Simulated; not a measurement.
# LiCuN: what a guessed cell relaxes into, part 2 of 2

Aim: relax a trial structure of LiCuN and see where it ends.

DFT PBE, scalar-relativistic, plane waves, PAW. Earlier steps stand in the parts before.

## Step 4: Relaxation on the finer mesh

The end of the coarse run is made exact in the group found at a tolerance of 0.06 Å and reduced to its primitive cell.

The input, input.yaml:

```yaml
crystal:
  lattice:
    - [2.673122492, 0.0, 0.0]
    - [0.0, 2.673122492, 0.0]
    - [0.0, 0.0, 4.5959595558]
  atoms:
    - { symbol: Li, position: [0.5, 0.5, 0.5] }
    - { symbol: Cu, position: [0.5, 0.5, 0.0] }
    - { symbol: "N", position: [0.0, 0.0, 0.5], spin: 0.49 }
basis:
  ecutwfc: 420
kpoints:
  mp_grid: { grid: [18, 18, 10] }
hamiltonian:
  xc: pbe
scf:
  occupations: { method: gaussian, width: 0.1 }
output:
  forces: true
  stress: true
  eigenvalues: true
  populations: true
magnetization:
  spin_polarized: true
relax:
  adjacent_minimum: "off"
  f_tol: 0.01
  max_steps: 80
  cell: { stress_tol: 0.05 }
```

Run with:

```bash
dft run input.yaml --threads 1 --pin off --max-ram 2048MiB --backend cpu --events-out ev --progress --plain --runs-dir out
```

Standard output, shortened:

```text
Warning: RAYON_NUM_THREADS=1 ignored (pool sized by the plan → 1); use --threads N
[...]
Pseudopotentials: kind: paw
Pseudopotential: Li, paw, valence charge 3, recommended cutoff 420 eV (normal), Li.paw
Pseudopotential: Cu, paw, valence charge 19, recommended cutoff 420 eV (normal), Cu.paw
Pseudopotential: N, paw, valence charge 5, recommended cutoff 420 eV (normal), N.paw
Functional definition: PBE
[...]
Crystal: 3 atoms, lattice volume = 32.841 Å³
Basis set: ecut = 420 eV, 627 PW (Γ), exchange–correlation on 36×36×64 points (8 copies of the dense FFT grid, shifted against one another)
Bands: 18, of which v1, the nominal top of the filled ones, is band 14 counted from 1 (13 counted from 0)
Symmetry: 16 space group operations
Space group: P4/mmm (ITA 123), of the structure as read, at distance tolerance 3.2e-5 Å
Magnetic group: BNS 123.339 (UNI 999), of the structure as read, at distance tolerance 3.2e-5 Å
[...]
--- Band table (eV; the first three rows and the last of 660) ---
  k-point 0 ↑: bands = ["-103.9587", "-61.3691", "-61.3392", "-61.3392", "-35.6641", "-6.0621", "3.7633", "4.0293", "5.0155", "6.0313", "6.2298", "6.2298", "6.5262", "7.7501", "7.7501", "14.4977", "21.5799", "22.3483"]
[...]
--- Relaxed structure (3 steps of the walk, 3 accepted, 1 SCFs on fresh bases) ---
  F+E_penalty+E_count = -7210.55603812 eV   max|allowed force component| = 4.339e-30 eV/Å   (the final SCF, on the basis selected at the relaxed cell)
  cell:  # Å, volume = 32.6621 Å³
    - [2.666389164951096, -2.0095464656462837e-35, 0.0]
    - [-2.0095464656462837e-35, 2.666389164951096, 0.0]
    - [0.0, 0.0, 4.594058570743759]
  atoms:
    - { symbol: Li, position: [0.5, 0.5, 0.5] }
    - { symbol: Cu, position: [0.5, 0.5, 0.0] }
    - { symbol: N, position: [4.0529903259213414e-37, -7.49766564813297e-37, 0.5] }
--- Löwdin populations: 3 sites ---
  site symbol       q [e]    m [muB]
     0     Li      2.3420    -0.0049
     1     Cu     18.5835    -0.0049
     2      N      5.9004     0.3300
  spilling = 0.006446 (of n_electrons = 27.000000)
```

Run time: 2.1 min. Hardware: 1 thread of Arm Neoverse V1, shared host; peak memory 0.57 GiB.

The steps of the relaxation:

```
step  energy from step 1 (eV/cell)  largest force component (eV/Å)  pressure (GPa)  volume (Å³)
   1                        0.0000                          0.0000           -0.45        32.84
   2                       -0.0004                          0.0000           -0.26        32.77
   3                       -0.0007                          0.0000            0.01        32.66
   4                       -0.0003                          0.0000           -0.01        32.66
```

Step 1 is the start. Step 4 repeats the geometry before it on a plane-wave basis chosen anew for that cell, so its energy need not be comparable with the rows above.

|  | before | after | change |
| --- | --- | --- | --- |
| a (Å) | 2.673 | 2.666 | -0.3 % |
| b (Å) | 2.673 | 2.666 | -0.3 % |
| c (Å) | 4.596 | 4.594 | 0.0 % |
| volume (Å³/atom) | 10.95 | 10.89 | -0.5 % |
| shortest distance (Å) | 1.890 | 1.885 | -0.3 % |
| space group (0.01 Å) | P4/mmm | P4/mmm | same |

Forces and stress were held to the start's 16 operations: a distortion of lower symmetry was not tested.

Site by site:

```tsv
atom	moment in the atom's sphere (μB)	Löwdin electrons
Li1	0.00	2.34
Cu2	0.02	18.58
N3	0.24	5.90
```

The Löwdin counts miss 0.17 of the 27 electrons, which the atomic orbitals do not span, so they are no charges.

## Step 5: Outcome

This closing draws on all 2 parts. Changes of volume or cell count from the first structure of part 1.

| quantity | value |
| --- | --- |
| symmetry at the end (tolerance 0.05 Å) | space group P4/mmm (No. 123) |
| conventional cell | a = 2.666 Å, b = 2.666 Å, c = 4.594 Å, α = 90.00°, β = 90.00°, γ = 90.00° |
| volume | 10.89 Å³/atom |
| energy over the elements (uncorrected; H, N, O, F and Cl as molecules) | +1.11 eV/atom |
| gap on the mesh | none (metal) |
| total moment | 0.31 μB/cell |

In words: The space group P4/mmm (No. 123) is kept, and the volume per atom shrinks by 4.4 % from the first guess. With a positive formation energy it can't be a ground state. No finished test with a distortion of lower symmetry is shown, so the end may be a saddle point. Other magnetic orders were not searched.
